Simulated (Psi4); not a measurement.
**MoH2O4 (molybdic acid) at BLYP/def2-SVP (core potential)**

Aim: the vertical ionisation energy of MoH2O4 (molybdic acid) at BLYP/def2-SVP (core potential), from 2 runs. 

The calculation is run with Psi4 1.11.

4 further runs of the same task are left out: 2 that didn't finish, 2 set aside as unsound or not needed.

**1. Starting point**

MoH2O4: 7 atoms, total charge 0, spin state singlet. SMILES: `[O]=[Mo](=[O])([OH])[OH]`. The shape is that of a PBE0-D4/def2-TZVP optimisation. This is one conformer, not always the lowest.

Bond lengths: O1–Mo2 1.675 Å, Mo2–O3 1.675 Å, Mo2–O4 1.869 Å, Mo2–O5 1.869 Å, O4–H6 0.961 Å, O5–H7 0.961 Å. Angles: O1–Mo2–O3 109.2°, O1–Mo2–O4 108.8°, O1–Mo2–O5 110.0°, O3–Mo2–O4 110.0°, O3–Mo2–O5 108.8°, O4–Mo2–O5 110.1°, Mo2–O4–H6 123.2°, Mo2–O5–H7 123.3°.

**2. Energy and forces at BLYP/def2-SVP (core potential)**

job.py reads:

```python
import psi4

psi4.set_memory(2200000000)
psi4.set_num_threads(1)
psi4.set_output_file('output.dat', False)

m = psi4.geometry("""
0 1
O
Mo 1 1.675455
O 2 1.675462 1 109.20653
O 2 1.869465 1 108.76955 3 -120.06705
O 2 1.869452 1 110.00701 3 119.30591
H 4 0.960771 2 123.2499 1 134.28095
H 5 0.960764 2 123.25297 1 14.71854
symmetry c1
""")

options = {'basis': 'def2-SVP', 'puream': True, 'e_convergence': 1e-09, 'd_convergence': 1e-08, 'scf_type': 'pk', 'dft_radial_points': 99, 'dft_spherical_points': 590}
psi4.set_options(options)

energy_value = psi4.gradient('BLYP')
print('gradient / Eh bohr^-1')
print(energy_value.np.round(6))
```

On the command line:

```
$ python job.py
```

output.dat:

```text
Psi4 1.11 release

gradient() will perform analytic gradient computation.

   => Loading Basis Set <=

    Name: DEF2-SVP
    Role: ORBITAL
    Keyword: BASIS

    !!!  WARNING: ECP capability is in beta. Please check occupations closely.  !!!

         ---------------------------------------------------------
                                   SCF
                              RKS Reference
                        1 Threads,   2098 MiB Core
         ---------------------------------------------------------

  ==> Geometry <==

    Molecular point group: c1
    Full point group: C1

    Geometry (in Angstrom), charge = 0, multiplicity = 1:

       Center              X                  Y                   Z               Mass
    ------------   -----------------  -----------------  -----------------  -----------------
         O            0.000005796225    -0.028091278971    -1.695417386743    15.994914619570
         MO           0.000005796225    -0.028091278971    -0.019962386743    97.905404820000
         O            0.000005796225    -1.610295192849     0.531221510294    15.994914619570
         O           -1.531863640533     0.858725782998     0.581561439510    15.994914619570
         O            1.531821911962     0.831731609891     0.619642778700    15.994914619570
         H           -2.095504878208     0.520354450563     1.282199941892     1.007825032230
         H            2.095420084678     1.382176288020     0.069701673011     1.007825032230

  Running in c1 symmetry.

  Rotational constants: A =      0.12948  B =      0.11648  C =      0.10972 [cm^-1]
  Rotational constants: A =   3881.73627  B =   3492.11567  C =   3289.17502 [MHz]
  Nuclear repulsion =  226.529775718875555

  Charge       = 0
  Multiplicity = 1
  Electrons    = 48
  Nalpha       = 24
  Nbeta        = 24

  ==> Algorithm <==

  SCF Algorithm Type is PK.
  DIIS enabled.
  MOM disabled.
  Fractional occupation disabled.
  Guess Type is SAD.
  Energy threshold   = 1.00e-09
  Density threshold  = 1.00e-08
  Integral threshold = 1.00e-12

  ==> Primary Basis <==

  Basis Set: DEF2-SVP
    Blend: DEF2-SVP
    Number of shells: 41
    Number of basis functions: 97
    Number of Cartesian functions: 106
    Spherical Harmonics?: true
    Max angular momentum: 3

  Core potential: DEF2-SVP
    Number of shells: 4
    Number of ECP primitives: 14
    Number of ECP core electrons: 28
    Max angular momentum: 3

  ==> DFT Potential <==

   => LibXC <=

    Version 7.1.2

   => Composite Functional: BLYP <=

    BLYP GGA Exchange-Correlation Functional

    Deriv               =              1
    GGA                 =           TRUE
    Meta                =          FALSE

    Exchange Hybrid     =          FALSE
    MP2 Hybrid          =          FALSE

   => Exchange Functionals <=

    1.0000     XC_GGA_X_B88

   => Correlation Functionals <=

    1.0000     XC_GGA_C_LYP

   => LibXC Density Thresholds  <==

    XC_GGA_C_LYP:  1.00E-14
    XC_GGA_X_B88:  1.00E-15

   => Molecular Quadrature <=

    Radial Scheme          =       TREUTLER
    Pruning Scheme         =           NONE
    Nuclear Scheme         =       TREUTLER

    Blocking Scheme        =         OCTREE
    BS radius alpha        =              1
    Pruning alpha          =              1
    Radial Points          =             99
    Spherical Points       =            590
    Total Points           =         392433
    Total Blocks           =           2868
    Max Points             =            256
    Max Functions          =             95
    Weights Tolerance      =       1.00E-15

  ==> Integral Setup <==

  Using in-core PK algorithm.
   Calculation information:
      Number of atoms:                   7
      Number of AO shells:              41
      Number of primitives:             77
      Number of atomic orbitals:       106
      Number of basis functions:        97

      Integral cutoff                 1.00e-12
      Number of threads:                 1

  Performing in-core PK
  Using 22595762 doubles for integral storage.
  We computed 331484 shell quartets total.
  Whereas there are 371091 unique shell quartets.

  ==> DiskJK: Disk-Based J/K Matrices <==

    J tasked:                  Yes
    K tasked:                   No
    wK tasked:                  No
    Memory [MiB]:              765
    Schwarz Cutoff:          1E-12

  Cached 100.0% of DFT collocation blocks in 0.789 [GiB].

  Minimum eigenvalue in the overlap matrix is 1.3475173298E-02.
  Reciprocal condition number of the overlap matrix is 3.1176475240E-03.
    Using symmetric orthogonalization.

  ==> Pre-Iterations <==

  SCF Guess: Superposition of Atomic Densities via on-the-fly atomic UHF (no occupation information).

   -------------------------
    Irrep   Nso     Nmo
   -------------------------
     A         97      97
   -------------------------
    Total      97      97
   -------------------------

  ==> Iterations <==

                        Total Energy        Delta E     RMS |[F,P]|

   @RKS iter SAD:  -369.27453830671163   -3.69275e+02   0.00000e+00
   @RKS iter   1:  -368.72348559966690    5.51053e-01   1.95095e-02 ADIIS/DIIS
   @RKS iter   2:  -353.17221416366687    1.55513e+01   4.85758e-02 ADIIS/DIIS
   @RKS iter   3:  -368.11915665036003   -1.49469e+01   2.27517e-02 ADIIS/DIIS
   @RKS iter   4:  -369.81299843394606   -1.69384e+00   9.96032e-03 ADIIS/DIIS
   @RKS iter   5:  -370.16309050001348   -3.50092e-01   3.22898e-03 ADIIS/DIIS
   @RKS iter   6:  -370.19402817882133   -3.09377e-02   1.03087e-03 ADIIS/DIIS
   @RKS iter   7:  -370.19558454204832   -1.55636e-03   9.42352e-04 ADIIS/DIIS
   @RKS iter   8:  -370.19867346913054   -3.08893e-03   2.95177e-04 ADIIS/DIIS
   @RKS iter   9:  -370.19900508775811   -3.31619e-04   5.79583e-05 DIIS
   @RKS iter  10:  -370.19901357512686   -8.48737e-06   2.74722e-05 DIIS
   @RKS iter  11:  -370.19901594769067   -2.37256e-06   1.24367e-05 DIIS
   @RKS iter  12:  -370.19901649430091   -5.46610e-07   4.26793e-06 DIIS
   @RKS iter  13:  -370.19901656131697   -6.70161e-08   2.57718e-07 DIIS
   @RKS iter  14:  -370.19901656158066   -2.63697e-10   5.95688e-08 DIIS
   @RKS iter  15:  -370.19901656159379   -1.31308e-11   1.24931e-08 DIIS
   @RKS iter  16:  -370.19901656159425   -4.54747e-13   1.09518e-09 DIIS
  Energy and wave function converged.

  ==> Post-Iterations <==

   Electrons on quadrature grid:
      Ntotal   =   47.9999992881 ; deviation = -7.119e-07

    Orbital Energies [Eh]
    ---------------------

    Doubly Occupied:

       1A    -18.820483     2A    -18.820470     3A    -18.803055
       4A    -18.803052     5A     -2.543648     6A     -1.593028
       7A     -1.585827     8A     -1.578525     9A     -0.903740
      10A     -0.898688    11A     -0.818489    12A     -0.809646
      13A     -0.482446    14A     -0.478706    15A     -0.380520
      16A     -0.379109    17A     -0.371794    18A     -0.355149
      19A     -0.333395    20A     -0.302259    21A     -0.302121
      22A     -0.288303    23A     -0.285005    24A     -0.265737

    Virtual:

      25A     -0.097723    26A     -0.092102    27A     -0.055709
      28A     -0.038260    29A     -0.008478    30A     -0.007268
      31A      0.004378    32A      0.044019    33A      0.050100
      34A      0.093821    35A      0.114818    36A      0.171353
      37A      0.284464    38A      0.285792    39A      0.304424
      40A      0.325863    41A      0.330953    42A      0.361326
      43A      0.383169    44A      0.389128    45A      0.583675
      46A      0.584478    47A      0.866311    48A      0.896584
      49A      0.896696    50A      0.899296    51A      0.928881
      52A      0.965249    53A      0.972393    54A      1.015064
      55A      1.041406    56A      1.101227    57A      1.108275
      58A      1.143244    59A      1.179965    60A      1.196792
      61A      1.271996    62A      1.285425    63A      1.300123
      64A      1.309720    65A      1.348710    66A      1.389288
      67A      1.391927    68A      1.422117    69A      1.469835
      70A      1.509215    71A      1.512282    72A      1.612850
      73A      1.641604    74A      1.788338    75A      2.126300
      76A      2.126989    77A      2.527590    78A      2.531937
      79A      2.537522    80A      2.565662    81A      2.579012
      82A      2.596866    83A      2.643681    84A      2.645993
      85A      2.706940    86A      2.729473    87A      2.736895
      88A      2.772579    89A      2.812307    90A      2.838332
      91A      2.853363    92A      2.872653    93A      2.917908
      94A      3.325809    95A      3.578791    96A      3.592492
      97A     38.709933

    Final Occupation by Irrep:
              A
    DOCC [    24 ]
    NA   [    24 ]
    NB   [    24 ]

  @RKS Final Energy:  -370.19901656159425

   => Energetics <=

    Nuclear Repulsion Energy =            226.5297757188755554
    One-Electron Energy =                -982.3740812368082516
    Two-Electron Energy =                 428.5057691011767815
    DFT Exchange-Correlation Energy =     -42.8604801448382773
    Empirical Dispersion Energy =           0.0000000000000000
    VV10 Nonlocal Energy =                  0.0000000000000000
    Total Energy =                       -370.1990165615942487

Computation Completed

Properties will be evaluated at   0.000000,   0.000000,   0.000000 [a0]

Properties computed using the SCF density matrix

 Multipole Moments:

 ------------------------------------------------------------------------------------
     Multipole            Electronic (a.u.)      Nuclear  (a.u.)        Total (a.u.)
 ------------------------------------------------------------------------------------

 L = 1.  Multiply by 2.5417464519 to convert [e a0] to [Debye]
 Dipole X            :          0.0004698           -0.0004625            0.0000073
 Dipole Y            :         -2.8251704            3.6392727            0.8141024
 Dipole Z            :         -2.0076231            2.5860806            0.5784575
 Magnitude           :                                                    0.9986870

 ------------------------------------------------------------------------------------

	total time  =         10 seconds =       0.17 minutes

         ------------------------------------------------------------
                                   SCF GRAD
         ------------------------------------------------------------

  ==> Geometry <==

    Molecular point group: c1
    Full point group: C1

    Geometry (in Angstrom), charge = 0, multiplicity = 1:

       Center              X                  Y                   Z               Mass
    ------------   -----------------  -----------------  -----------------  -----------------
         O            0.000005796225    -0.028091278971    -1.695417386743    15.994914619570
         MO           0.000005796225    -0.028091278971    -0.019962386743    97.905404820000
         O            0.000005796225    -1.610295192849     0.531221510294    15.994914619570
         O           -1.531863640533     0.858725782998     0.581561439510    15.994914619570
         O            1.531821911962     0.831731609891     0.619642778700    15.994914619570
         H           -2.095504878208     0.520354450563     1.282199941892     1.007825032230
         H            2.095420084678     1.382176288020     0.069701673011     1.007825032230

  Nuclear repulsion =  226.529775718875555

  ==> Basis Set <==

  Basis Set: DEF2-SVP
    Blend: DEF2-SVP
    Number of shells: 41
    Number of basis functions: 97
    Number of Cartesian functions: 106
    Spherical Harmonics?: true
    Max angular momentum: 3

  Core potential: DEF2-SVP
    Number of shells: 4
    Number of ECP primitives: 14
    Number of ECP core electrons: 28
    Max angular momentum: 3

  ==> DirectJKGrad: Integral-Direct SCF Gradients <==

    Gradient:                    1
    J tasked:                  Yes
    K tasked:                   No
    wK tasked:                  No
    Integrals threads:           1
    Schwarz Cutoff:          1E-12

  ==> DFT Potential <==

   => LibXC <=

    Version 7.1.2

   => Composite Functional: BLYP <=

    BLYP GGA Exchange-Correlation Functional

    Deriv               =              1
    GGA                 =           TRUE
    Meta                =          FALSE

    Exchange Hybrid     =          FALSE
    MP2 Hybrid          =          FALSE

   => Exchange Functionals <=

    1.0000     XC_GGA_X_B88

   => Correlation Functionals <=

    1.0000     XC_GGA_C_LYP

   => LibXC Density Thresholds  <==

    XC_GGA_C_LYP:  1.00E-14
    XC_GGA_X_B88:  1.00E-15

   => Molecular Quadrature <=

    Radial Scheme          =       TREUTLER
    Pruning Scheme         =           NONE
    Nuclear Scheme         =       TREUTLER

    Blocking Scheme        =         OCTREE
    BS radius alpha        =              1
    Pruning alpha          =              1
    Radial Points          =             99
    Spherical Points       =            590
    Total Points           =         392433
    Total Blocks           =           2868
    Max Points             =            256
    Max Functions          =             95
    Weights Tolerance      =       1.00E-15

  -Total Gradient:
     Atom            X                  Y                   Z
    ------   -----------------  -----------------  -----------------
       1        0.000000659368     0.000020122234     0.040040612649
       2        0.000006902145    -0.020611633198    -0.014653925235
       3       -0.000002571545     0.037811182783    -0.013150286080
       4        0.005203772846    -0.013257278669     0.005802746723
       5       -0.005205430476     0.001120773557    -0.014433742579
       6        0.010389487840     0.004788221305    -0.012113475195
       7       -0.010392775160    -0.009869218878     0.008509880814

	total time  =          4 seconds =       0.07 minutes
```

The script printed:

```text
gradient / Eh bohr^-1
[[ 1.0000e-06  2.0000e-05  4.0041e-02]
 [ 7.0000e-06 -2.0612e-02 -1.4654e-02]
 [-3.0000e-06  3.7811e-02 -1.3150e-02]
 [ 5.2040e-03 -1.3257e-02  5.8030e-03]
 [-5.2050e-03  1.1210e-03 -1.4434e-02]
 [ 1.0389e-02  4.7880e-03 -1.2113e-02]
 [-1.0393e-02 -9.8690e-03  8.5100e-03]]
```

It took 15 s on 1 thread of Intel Xeon 6975P-C (Granite Rapids), shared host; peak memory 1.2 GiB.

[end of part 1 of 2]
